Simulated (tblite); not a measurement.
# C4H10BClP2: the cost of one run

Programs: tblite 0.8.0 and PySCF 2.14.0, with density-fitted response routines of our own. Each step states its level of theory. These are calculated values for one molecule in the gas phase, unless marked as measured. Atoms count from 0, in the outputs and in this text.

### 1 The starting structure

18 atoms, charge 0, multiplicity 1; geometry from: force field or distance geometry start.

Bonds of the start (Å): C0–C1 1.34, C1–C2 1.47, C2–C3 1.35, C2–B4 1.62, B4–P5 1.96, B4–P6 1.90, B4–Cl7 1.86, C0–H8 1.08, C0–H9 1.08, C1–H10 1.08, C3–H11 1.08, C3–H12 1.07, P5–H13 1.45, P5–H14 1.46, P6–H15 1.42, P6–H16 1.40, P6–H17 1.42.

### 2 Optimising the geometry with GFN2-xTB

What the job is given:

```
{"job": {"kind": "relax", "xc": "GFN2-xTB", "basis": "xTB"}, "charge": 0, "multiplicity": 1}
C      2.640500    -0.620600    -0.697800
C      2.073500     0.403700    -0.046400
C      0.621500     0.604000     0.069300
C      0.165900     1.874800    -0.034200
B     -0.426600    -0.623900     0.194600
P     -1.002900    -1.154000    -1.599400
P     -1.953000    -0.164900     1.234300
Cl     0.366200    -2.084700     1.026400
H      3.714300    -0.695100    -0.764800
H      2.028400    -1.368000    -1.191400
H      2.735400     1.153700     0.370800
H     -0.891900     2.102900    -0.021800
H      0.851600     2.697000    -0.124300
H     -2.101800    -1.972100    -1.136400
H     -1.823100     0.033200    -1.813400
H     -1.547500     0.566800     2.380000
H     -2.856800     0.604200     0.484500
H     -2.602500    -1.350600     1.658600
```

On the command line:

```sh
$ OMP_NUM_THREADS=1 python probes_run.py task.json out
```

One launch serves the whole session: the jobs run in the order shown.

Q: Estimate the wall time of this first job on 1 thread of Arm Neoverse V1, shared host.

About 1.2 s.
